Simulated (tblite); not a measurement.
# CH3BFNO (SMILES FC1NBO1): GFN2-xTB

Aim: the energy change on altering one bond length of CH3BFNO at GFN2-xTB, from 2 runs. Input form: an ASE script.

The calculation is run with tblite 0.8.0.

37 further runs of the same task are left out: 37 set aside as unsound or not needed.

## Step 1: The molecule

The species is CH3BFNO (8 atoms), meant as a singlet with charge 0. SMILES: `FC1NBO1`. The shape is that of a GFN2-xTB optimisation.

Bond lengths: F1–C2 1.360 Å, C2–N3 1.425 Å, N3–B4 1.405 Å, C2–O5 1.388 Å, B4–O5 1.401 Å, C2–H6 1.100 Å, N3–H7 1.002 Å, B4–H8 1.155 Å. Some angles: F1–C2–N3 114.0°, F1–C2–O5 112.3°, N3–C2–O5 93.2°, C2–N3–B4 85.8°, N3–B4–O5 93.5°, C2–O5–B4 87.4°, F1–C2–H6 106.5°, N3–C2–H6 117.0°, O5–C2–H6 113.5°, C2–N3–H7 127.2°.

## Step 2: Energy and forces at GFN2-xTB

job.py

```python
import json
import numpy as np
from ase import Atoms
from tblite.ase import TBLite
from ase.units import Debye

atoms = Atoms(
    symbols=["F", "C", "N", "B", "O", "H", "H", "H"],
    positions=[
        [-0.395960, 1.153670, 1.490990],
        [-0.023810, 0.786740, 0.235080],
        [0.654820, -0.464330, 0.172920],
        [-0.430410, -0.897920, -0.607770],
        [-1.095520, 0.332220, -0.520840],
        [0.487980, 1.655570, -0.205630],
        [1.522240, -0.705110, 0.612320],
        [-0.719330, -1.860840, -1.177080],
    ],
)
start = atoms.get_positions()

atoms.calc = TBLite(
    method="GFN2-xTB",
    charge=0,
    accuracy=0.1,
    spin_polarization=1.0,
    verbosity=0,
)
print(f"Potential energy: {atoms.get_potential_energy():.6f} eV")
print(f"Dipole: {np.linalg.norm(atoms.get_dipole_moment()) / Debye:.4f} D")
for a, q in zip(atoms, atoms.get_charges()):
    print(f"{a.symbol}{a.index + 1} {q:+.4f}")
print("Forces (eV/angstrom):")
for a, F in zip(atoms, atoms.get_forces()):
    print(f"{a.symbol:<2} {F[0]:11.6f} {F[1]:11.6f} {F[2]:11.6f}")
json.dump(dict(energy=atoms.get_potential_energy(), forces=atoms.get_forces().tolist(), dipole=atoms.get_dipole_moment().tolist(), charges=atoms.get_charges().tolist(),
               symbols=atoms.get_chemical_symbols(), start=start.tolist(), final=atoms.positions.tolist()), open("results.json", "w"))
```

Command:

```bash
$ python job.py
```

Output:

```text
Potential energy: -453.591628 eV
Dipole: 2.8571 D
F1 -0.2333
C2 +0.3533
N3 -0.3034
B4 +0.3712
O5 -0.3517
H6 +0.0383
H7 +0.1715
H8 -0.0460
Forces (eV/angstrom):
F     0.005933   -0.004451   -0.001805
C    -0.013910    0.013390   -0.002541
N     0.004939   -0.004680    0.002441
B     0.001199    0.001519    0.000947
O     0.002698    0.009764    0.004607
H    -0.000902   -0.005239   -0.000658
H     0.003554    0.001819    0.005372
H    -0.003511   -0.012120   -0.008363
```

Run time: 0.21 s. Hardware: 1 thread of Intel Xeon at 2.70GHz, shared host.

## Step 3: The distorted shape

job.py

```python
# GFN2-xTB energy and gradient with ASE
import json
import numpy as np
from ase import Atoms
from tblite.ase import TBLite
from ase.units import kJ, mol as mol_
from ase.units import Debye

mol = Atoms(
    symbols=["F", "C", "N", "B", "O", "H", "H", "H"],
    positions=[
        [-0.526081, 1.189789, 1.425076],
        [-0.153931, 0.822859, 0.169166],
        [0.524699, -0.428211, 0.107006],
        [-0.560531, -0.861801, -0.673684],
        [-1.225641, 0.368339, -0.586754],
        [0.357859, 1.691689, -0.271544],
        [1.522240, -0.705110, 0.612320],
        [-0.849451, -1.824721, -1.242994],
    ],
)
start = mol.get_positions()

mol.calc = TBLite(method="GFN2-xTB", charge=0, accuracy=0.1, spin_polarization=1.0)
print(f"Energy: {mol.get_potential_energy() / (kJ / mol_):.6f} kJ/mol")
print(f"Dipole: {np.linalg.norm(mol.get_dipole_moment()) / Debye:.4f} D")
for a, q in zip(mol, mol.get_charges()):
    print(f"{a.symbol}{a.index + 1} {q:+.4f}")
print("Forces (eV/angstrom):")
for a, F in zip(mol, mol.get_forces()):
    print(f"{a.symbol:<2} {F[0]:11.6f} {F[1]:11.6f} {F[2]:11.6f}")
json.dump(dict(energy=mol.get_potential_energy(), forces=mol.get_forces().tolist(), dipole=mol.get_dipole_moment().tolist(), charges=mol.get_charges().tolist(),
               symbols=mol.get_chemical_symbols(), start=start.tolist(), final=mol.positions.tolist()), open("results.json", "w"))
```

Command:

```bash
$ python job.py
```

Output:

```text
------------------------------------------------------------
  cycle        total energy    energy error   density error
------------------------------------------------------------
      1     -16.38553854197  -1.6480690E+01   2.2149848E-01
      2     -16.63255929351  -2.4702075E-01   1.1731715E-01
      3     -16.64212076679  -9.5614733E-03   5.7777239E-02
      4     -16.65031056832  -8.1898015E-03   2.1328599E-02
      5     -16.65636482519  -6.0542569E-03   8.1663238E-03
      6     -16.65645106155  -8.6236361E-05   3.0257003E-03
      7     -16.65650748601  -5.6424461E-05   7.5250324E-04
      8     -16.65650549684   1.9891684E-06   5.0950870E-04
      9     -16.65650948605  -3.9892058E-06   8.8094685E-05
     10     -16.65650947763   8.4223224E-09   5.1052754E-05
     11     -16.65650950416  -2.6538050E-08   4.7717599E-06
     12     -16.65650950432  -1.5993606E-10   1.0335376E-06
------------------------------------------------------------

 total:                                   0.005 sec
Energy: -43731.659687 kJ/mol
Dipole: 2.8420 D
F1 -0.2329
C2 +0.3540
N3 -0.2908
B4 +0.3718
O5 -0.3498
H6 +0.0384
H7 +0.1557
H8 -0.0464
Forces (eV/angstrom):
F    -0.007761    0.011583   -0.000779
C     0.125230    0.039960    0.093428
N     2.960610   -0.822568    1.508088
B     0.111755   -0.115768    0.022844
O     0.145701   -0.048914    0.066687
H    -0.003937    0.004670   -0.001368
H    -3.324203    0.945471   -1.676439
H    -0.007395   -0.014435   -0.012461
```

Run time: 0.23 s. Hardware: 1 thread of Intel Xeon at 2.70GHz, shared host.

## Step 4: Summary of results

Level: GFN2-xTB.

| quantity | value |
| --- | --- |
| first shape: total energy | -16.66918 Eh |
| first shape: dipole moment | 2.86 D |
| first shape: largest force on an atom | 0.019 eV/Å |
| distorted shape: total energy | -16.65651 Eh |
| distorted shape: dipole moment | 2.84 D |
| distorted shape: largest force on an atom | 3.841 eV/Å |
| energy change with the N3–H7 bond stretched from 1.002 to 1.152 Å | 0.345 eV |

**Reading.** With the N3–H7 bond stretched from 1.002 to 1.152 Å the energy rises by 0.34 eV (8.0 kcal/mol).
